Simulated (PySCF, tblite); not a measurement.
# CH9BrNSi3 radical: geometry, infrared bands and EPR parameters

What infrared bands and EPR parameters should CH9BrNSi3 radical (`[SiH3]CN([SiH3])[SiH]Br`) show?

Programs: tblite 0.8.0 and PySCF 2.14.0, with density-fitted response routines of our own. Each step states its level of theory. These are calculated values for one molecule in the gas phase, unless marked as measured. Atoms are numbered from 0 throughout.

### Step 1. Starting geometry

15 atoms, charge 0, multiplicity 2; geometry from: force field or distance geometry start.

Bonds of the start (Å): Si0–C1 1.86, C1–N2 1.47, N2–Si3 1.77, N2–Si4 1.79, Si4–Br5 2.28, Si0–H6 1.49, Si0–H7 1.47, Si0–H8 1.47, C1–H9 1.11, C1–H10 1.11, Si3–H11 1.48, Si3–H12 1.47, Si3–H13 1.47, Si4–H14 1.48.

### Step 2. Optimising the geometry with GFN2-xTB

Job settings and geometry (Å):

```
{"job": {"kind": "relax", "xc": "GFN2-xTB", "basis": "xTB"}, "charge": 0, "multiplicity": 2}
Si    -1.333300    -1.440000    -0.691100
C     -0.632800     0.276900    -0.580500
N      0.096400     0.505900     0.680400
Si     1.441800    -0.642400     0.817100
Si     0.807800     2.139100     0.531500
Br    -0.624100     3.493500     1.667900
H     -1.936000    -1.882600     0.593700
H     -2.404500    -1.379800    -1.691700
H     -0.242500    -2.343500    -1.094700
H     -1.485800     0.988100    -0.630100
H      0.038600     0.476500    -1.435600
H      1.871100    -0.642500     2.229300
H      1.060200    -2.013600     0.441300
H      2.554100    -0.107100     0.024200
H      0.784600     2.579600    -0.883500
```

Command:

```
> OMP_NUM_THREADS=1 python probes_run.py task.json out
```

This one command runs all jobs of the session in turn.

What it wrote:

```text
step      E/eV     max force
  0    -515.20509    1.647
  1    -515.30879    1.174
  2    -515.39561    0.626
  3    -515.43487    0.544
  4    -515.49322    0.565
  5    -515.53656    0.513
  6    -515.58393    0.562
  7    -515.61993    0.434
  8    -515.64090    0.347
  9    -515.65499    0.310
 10    -515.67155    0.342
 11    -515.69259    0.424
 12    -515.71696    0.374
 13    -515.73921    0.372
 14    -515.75447    0.334
 15    -515.76390    0.242
 16    -515.77101    0.187
 17    -515.77587    0.224
 18    -515.78000    0.240
 19    -515.78450    0.218
 20    -515.78925    0.258
 21    -515.79403    0.215
 22    -515.79852    0.204
 23    -515.80237    0.167
 24    -515.80543    0.115
 25    -515.80763    0.102
 26    -515.80923    0.093
 27    -515.81090    0.112
 28    -515.81298    0.130
 29    -515.81516    0.115
 30    -515.81682    0.085
 31    -515.81778    0.076
 32    -515.81836    0.052
 33    -515.81887    0.060
 34    -515.81949    0.064
 35    -515.82018    0.075
 36    -515.82088    0.078
 37    -515.82158    0.064
 38    -515.82239    0.094
 39    -515.82353    0.119
 40    -515.82505    0.128
 41    -515.82655    0.112
 42    -515.82759    0.081
 43    -515.82828    0.061
 44    -515.82886    0.067
 45    -515.82946    0.057
 46    -515.83000    0.057
 47    -515.83043    0.068
 48    -515.83082    0.067
 49    -515.83134    0.065
 50    -515.83207    0.095
 51    -515.83298    0.095
 52    -515.83381    0.074
 53    -515.83447    0.066
 54    -515.83512    0.077
 55    -515.83599    0.107
 56    -515.83731    0.127
 57    -515.83917    0.113
 58    -515.84096    0.096
 59    -515.84215    0.110
 60    -515.84285    0.092
 61    -515.84400    0.063
 62    -515.84537    0.059
 63    -515.84647    0.057
 64    -515.84725    0.044
 65    -515.84793    0.061
 66    -515.84855    0.078
 67    -515.84953    0.084
 68    -515.85062    0.082
 69    -515.85172    0.069
 70    -515.85261    0.067
 71    -515.85339    0.059
 72    -515.85380    0.077
 73    -515.85447    0.085
 74    -515.85496    0.087
 75    -515.85669    0.079
 76    -515.85761    0.090
 77    -515.85949    0.098
 78    -515.86060    0.081
 79    -515.86158    0.069
 80    -515.86229    0.093
 81    -515.86379    0.145
 82    -515.86658    0.192
 83    -515.87038    0.235
 84    -515.87441    0.331
 85    -515.87945    0.240
 86    -515.88371    0.166
 87    -515.88653    0.225
 88    -515.89031    0.161
 89    -515.89211    0.103
 90    -515.89325    0.110
 91    -515.89463    0.075
 92    -515.89597    0.070
 93    -515.89708    0.091
 94    -515.89809    0.100
 95    -515.89923    0.054
 96    -515.89989    0.065
 97    -515.90042    0.058
 98    -515.90110    0.058
 99    -515.90161    0.071
100    -515.90234    0.080
101    -515.90298    0.067
102    -515.90352    0.051
103    -515.90393    0.045
104    -515.90425    0.060
105    -515.90467    0.068
106    -515.90525    0.068
107    -515.90595    0.045
108    -515.90649    0.047
109    -515.90678    0.032
110    -515.90695    0.035
111    -515.90719    0.036
112    -515.90763    0.050
113    -515.90834    0.074
114    -515.90932    0.074
115    -515.91027    0.067
116    -515.91105    0.049
117    -515.91164    0.059
118    -515.91232    0.063
119    -515.91352    0.077
120    -515.91588    0.126
121    -515.91808    0.163
122    -515.91537    0.249
123    -515.92045    0.128
124    -515.92140    0.069
125    -515.92193    0.050
126    -515.92242    0.056
127    -515.92291    0.062
128    -515.92367    0.069
129    -515.92473    0.070
130    -515.92548    0.053
131    -515.92595    0.037
132    -515.92631    0.036
133    -515.92654    0.035
134    -515.92674    0.036
135    -515.92700    0.040
136    -515.92740    0.047
137    -515.92808    0.053
138    -515.92883    0.136
139    -515.93063    0.093
140    -515.93313    0.168
141    -515.93693    0.145
142    -515.93763    0.252
143    -515.94318    0.136
144    -515.94672    0.165
145    -515.94639    0.274
146    -515.95348    0.129
147    -515.95692    0.099
148    -515.96144    0.229
149    -515.96648    0.107
150    -515.96992    0.115
151    -515.97113    0.281
152    -515.97646    0.135
153    -515.97930    0.150
154    -515.98339    0.150
155    -515.98618    0.111
156    -515.98845    0.094
157    -515.98976    0.103
158    -515.99041    0.102
159    -515.99145    0.066
160    -515.99191    0.099
161    -515.99244    0.066
162    -515.99306    0.036
163    -515.99337    0.053
164    -515.99364    0.043
165    -515.99389    0.035
166    -515.99418    0.034
167    -515.99457    0.057
168    -515.99518    0.051
169    -515.99594    0.099
170    -515.99663    0.078
171    -515.99747    0.097
172    -515.99848    0.076
173    -515.99976    0.081
174    -516.00055    0.076
175    -516.00127    0.059
176    -516.00207    0.069
177    -516.00322    0.079
178    -516.00459    0.074
179    -516.00588    0.077
180    -516.00683    0.084
181    -516.00772    0.078
182    -516.00845    0.060
183    -516.00909    0.067
184    -516.00958    0.057
185    -516.01013    0.048
186    -516.01088    0.047
187    -516.01114    0.045
188    -516.01177    0.050
189    -516.01242    0.059
190    -516.01317    0.064
191    -516.01388    0.060
192    -516.01440    0.051
193    -516.01468    0.055
194    -516.01492    0.046
195    -516.01519    0.031
196    -516.01559    0.032
197    -516.01584    0.040
198    -516.01610    0.041
199    -516.01630    0.027
200    -516.01651    0.032
201    -516.01664    0.032
202    -516.01680    0.027
203    -516.01698    0.029
204    -516.01721    0.038
205    -516.01746    0.039
206    -516.01771    0.048
207    -516.01795    0.052
208    -516.01828    0.056
209    -516.01860    0.052
210    -516.01889    0.040
211    -516.01912    0.043
212    -516.01937    0.033
213    -516.01960    0.031
214    -516.01978    0.024
215    -516.01988    0.025
216    -516.01995    0.015
217    -516.01999    0.014
218    -516.02001    0.014
219    -516.02003    0.007
```

Along the way: (not every step is listed)

```
step  energy from step 0 (eV)  largest force (eV/Å)
   0                   0.0000                1.6467
   1                  -0.1037                1.1743
   2                  -0.1905                0.6262
   3                  -0.2298                0.5438
   4                  -0.2881                0.5647
   5                  -0.3315                0.5132
   6                  -0.3788                0.5623
   7                  -0.4148                0.4345
   8                  -0.4358                0.3467
  28                  -0.6079                0.1300
  48                  -0.6257                0.0673
  68                  -0.6455                0.0815
  88                  -0.6852                0.1607
 108                  -0.7014                0.0467
 128                  -0.7186                0.0686
 148                  -0.7563                0.2287
 168                  -0.7901                0.0512
 188                  -0.8067                0.0496
 208                  -0.8132                0.0559
 214                  -0.8147                0.0244
 215                  -0.8148                0.0245
 216                  -0.8149                0.0154
 217                  -0.8149                0.0139
 218                  -0.8149                0.0136
 219                  -0.8149                0.0075
```

Close pairs (by a distance rule), those that changed most:

```
   bond  before (Å)  after (Å)  change (Å)
 N2–Si4       1.788      1.723      -0.064
 Si0–C1       1.858      1.913      +0.055
Si4–Br5       2.275      2.235      -0.040
 N2–Si3       1.774      1.741      -0.033
  C1–N2       1.474      1.451      -0.024
 Si0–H6       1.487      1.465      -0.022
Si4–H14       1.482      1.462      -0.020
Si3–H11       1.476      1.458      -0.018
```

The next job starts from the end point, and lists it.

### Step 3. Harmonic vibrations with GFN2-xTB

Job settings and geometry (Å):

```
{"job": {"kind": "ir", "xc": "GFN2-xTB", "basis": "xTB"}, "charge": 0, "multiplicity": 2}
Si    -1.689086    -0.878320    -0.752614
C     -0.057582     0.047862    -1.126409
N      0.615756     0.483096     0.082449
Si     1.823659    -0.560174     0.777661
Si     0.216871     2.028379     0.732401
Br    -0.428403     1.747217     2.853601
H     -2.572011     0.025144    -0.011486
H     -2.283245    -1.230765    -2.042171
H     -1.394754    -2.063550     0.049152
H     -0.268328     0.915243    -1.759756
H      0.617289    -0.595413    -1.697221
H      2.500900     0.252934     1.780504
H      1.175797    -1.736485     1.359063
H      2.716272    -0.948064    -0.315307
H     -0.977549     2.520886     0.048219
```

What it wrote:

```text
mode    cm-1     km/mol
  1      21.3      2.42
  2      50.0      2.68
  3      61.5      1.01
  4     105.4      1.46
  5     109.6      0.76
  6     145.6      2.74
  7     226.9      3.83
  8     274.5      4.02
  9     300.3      2.73
 10     399.5     12.95
 11     503.6     22.90
 12     504.6     19.36
 13     542.5     63.56
 14     571.7     69.72
 15     583.2     20.27
 16     616.6     32.02
 17     659.9    192.36
 18     731.0     28.44
 19     750.3     51.32
 20     756.3     66.62
 21     777.8    341.05
 22     782.2    312.30
 23     787.5    188.13
 24     790.0    281.48
 25     817.8    386.48
 26     977.6    181.43
 27    1132.2     52.84
 28    1242.0     84.84
 29    1266.3     21.98
 30    1486.1      2.64
 31    2231.0    213.83
 32    2252.8    335.22
 33    2263.1    101.72
 34    2268.9    280.17
 35    2275.5    429.79
 36    2297.0    342.20
 37    2311.7    244.42
 38    2913.0     41.84
 39    2937.0     39.00
```

Which atoms move in the most intense modes:

```
cm⁻¹  km/mol                                   atoms
 778   341.1     H8 25 %, H6 18 %, H13 13 %, H7 11 %
 782   312.3               H6 29 %, H8 26 %, H7 21 %
 790   281.5             H12 26 %, H13 25 %, H7 12 %
 818   386.5  H13 27 %, H11 26 %, H12 25 %, Si3 10 %
2253   335.2                      H13 51 %, H12 43 %
2269   280.2             H12 44 %, H13 38 %, H6 12 %
2276   429.8                                 H7 92 %
2297   342.2                                 H8 89 %
```

### Step 4. g tensor and hyperfine couplings: B3LYP/def2-TZVP-core+pcH-1

The job, as its differences from that of step 3:

```diff
@@ -1,2 +1,2 @@
-{"job": {"kind": "ir", "xc": "GFN2-xTB", "basis": "xTB"}, "charge": 0, "multiplicity": 2}
+{"job": {"kind": "epr", "basis": "pcH-1"}, "charge": 0, "multiplicity": 2}
 Si    -1.689086    -0.878320    -0.752614
```

Method: UKS B3LYP, def2-TZVP-core on Br, pcH-1 on C H N Si, non-relativistic, mean-field spin-orbit, GIAO.

What it wrote:

```text
UKS, coarse grid
  cycle   1  E = -3540.94448413  |g| = 1.59e+00
  cycle   2  E = -3540.84763371  |g| = 7.52e-01
  cycle   3  E = -3540.82949485  |g| = 6.84e-01
  cycle   4  E = -3541.01805097  |g| = 9.51e-02
  cycle   5  E = -3541.02006196  |g| = 3.22e-02
  cycle   6  E = -3541.02049312  |g| = 1.13e-02
  cycle   7  E = -3541.02055879  |g| = 1.87e-03
  cycle   8  E = -3541.02055951  |g| = 9.16e-04
UKS, final grid
  cycle   1  E = -3541.02054049  |g| = 1.07e-03
  cycle   2  E = -3541.02053990  |g| = 1.68e-03
  cycle   3  E = -3541.02054101  |g| = 2.41e-04
  cycle   4  E = -3541.02054104  |g| = 9.04e-05
  cycle   5  E = -3541.02054104  |g| = 3.39e-05
  cycle   6  E = -3541.02054104  |g| = 1.41e-05
E = -3541.02054104 Eh   <S^2> = 0.7521 (exact 0.7500)
g shifts (ppm)      1          2          3
  rmc          -184       -184       -184
  gc             30         94         68
  oz_so       -1646       3570      26824
  total       -1798       3481      26708
hyperfine (MHz)  atom isotope    a_iso     a_fc   dipolar eigenvalues
    0  29Si      -5.33      -5.36     -3.42      1.55      1.87
    1   13C       0.73       0.70     -1.71     -1.40      3.11
    2   14N      22.38      22.15     -6.91     -6.56     13.48
    3  29Si       3.25       3.26     -0.97      0.37      0.60
    4  29Si    -749.50    -749.18   -127.59     63.18     64.41
    5  79Br     122.69     116.52   -107.35   -102.29    209.63
    6    1H       0.33       0.34     -1.27     -0.93      2.20
    7    1H       3.13       3.13     -0.70     -0.43      1.13
    8    1H      -0.75      -0.75     -0.78     -0.61      1.39
    9    1H      16.97      16.94     -2.55     -1.27      3.82
   10    1H      -0.36      -0.37     -1.98     -1.28      3.26
   11    1H      -0.83      -0.83     -2.47     -1.79      4.26
   12    1H       3.33       3.32     -1.17     -0.91      2.08
   13    1H       4.61       4.60     -1.40     -1.05      2.44
   14    1H     142.70     142.63     -5.81     -0.80      6.61
```

Run time: 3.6 min. Hardware: 1 thread of Arm Neoverse V2, shared host; peak memory 1.5 GiB.

Principal g values 2.00052, 2.00580, 2.02903; g(iso) = 2.01178, against 2.00232 for a free electron.

Mean a(iso) over the nuclei that a row names, and the largest dipolar term of the row (other rows stand at the frozen geometry):

```
       nuclei  isotope  a(iso) (MHz)  a(iso) (G, at g = 2.0023)  largest dipolar term (MHz)
          Si4     29Si        -749.5                     -267.4                      -127.6
          H14       1H         142.7                       50.9                         6.6
          Br5     79Br         122.7                       43.8                       209.6
           N2      14N          22.4                        8.0                        13.5
      H9, H10       1H           8.3                        3.0                         3.8
          Si0     29Si          -5.3                       -1.9                        -3.4
          Si3     29Si           3.3                        1.2                        -1.0
H11, H12, H13       1H           2.4                        0.8                         4.3
   H6, H7, H8       1H           0.9                        0.3                         2.2
           C1      13C           0.7                        0.3                         3.1
```

Mulliken spin populations:

Si0 0.01; C1 0.00; N2 0.10; Si3 -0.01; Si4 0.73; Br5 0.09; H6 0.00; H7 0.00; H8 0.00; H9 0.01; H10 0.00; H11 0.00; H12 0.00; H13 0.00; H14 0.06

In first order the couplings over 0.8 MHz of 1H, 79Br, 14N give 1152 distinct lines over 207.7 G, if the averaged nuclei exchange fast; the same motion can average rows kept apart here too.

Orbitals, density, ELF and potential are computed afterwards from the orbital file.

ELF in a plane through or near 5 of the atoms.

Ten even steps from '0' (0.00) to '9' (1.00):
```
0000000000000000000000000000
0000000000000000000000000000
0000000000000001100000000000
0000000000000158730000000000
0000000024424999970000000000
0000000378402999960000000000
0000001587246499700000000000
0000000145120220000000000000
0000010002578620110000000000
0002799511663774663113431000
0003899833786873385379995000
0001466521242357763399997000
0000012476620279721289996000
0000002899980169610038861000
0000004999991003100001000000
0000002899970000000000000000
0000000134310000000000000000
0000000000000000000000000000
0000000000000000000000000000
0000000000000000000000000000
```
The map spans 11.6 Å across and 10.6 Å up, centred on the molecule. Atoms in the plane (x, y in Å): C1 (0.7, -0.4), N2 (-0.6, 0.2), Si4 (-0.9, 1.9), H13 (-1.9, -2.1), H14 (0.3, 2.5).

log10 of the density (e/Å³) in the same plane.

Ten even steps from '0' (-4.0) to '9' (2.0):
```
0000000000000000000000000000
0000000111111111100000000000
0000001222332222211000000000
0000012233333443321100000000
0000012344555555432100000000
0000123345666666543211000000
0000123455798665433221100000
0001223345676554433332210000
0001233345566655544433221000
0012344445678766655444332100
0012345555677778765555432200
0012344555555666665555443210
0012234566654556654444432100
0001234567654445443333322100
0000123456543333322222211000
0000012344432221111111000000
0000001222221100000000000000
0000000111110000000000000000
0000000000000000000000000000
0000000000000000000000000000
```
The map spans 11.6 Å across and 10.6 Å up, centred on the molecule. Atoms in the plane (x, y in Å): C1 (0.7, -0.4), N2 (-0.6, 0.2), Si4 (-0.9, 1.9), H13 (-1.9, -2.1), H14 (0.3, 2.5).

On the surface of density 0.002 e/bohr³ the electrostatic potential runs from -0.59 V near Br5 to 1.31 V near H12.

The spin density lies nearest to Si4 60 %; Br5 13 %; N2 12 %; H14 10 %.

### Step 5. Summary of results

| quantity | value |
| --- | --- |
| strongest single infrared mode (GFN2-xTB) | 2276 cm⁻¹, 430 km/mol |
| zero-point energy (GFN2-xTB) | 56.8 kcal/mol |
| g(iso) (B3LYP) | 2.01178 |
| ⟨S²⟩ | 0.752 (exact 0.75) |
| largest a(iso) (averaged by class) | 29Si on Si4, -749.5 MHz |
| potential on the surface of density 0.002 e/bohr³, 1st and 99th percentile | -0.59 V and 1.31 V |

**Reading.** The optimisation took 219 steps and gained 0.815 eV; among the close pairs (by a distance rule), N2–Si4 changed most, from 1.788 to 1.723 Å. No mode is imaginary among the 39: a minimum at this level. The strongest single mode, at 2276 cm⁻¹, moves mainly H7. GFN2-xTB is a fitted tight-binding method: band positions and strengths are rough. Its intensities can rank the bands wrongly. Most of the unpaired spin sits on Si4 (0.73 e). The isotropic g lies 9.5 ppt above the free-electron value. The hyperfine terms hold no scalar relativity, which the heavier nuclei need. These values are for one conformer; the search (at its own cheap level) found 2 more, at 0.14, 0.68 kcal/mol, and measured spectra average over such forms.
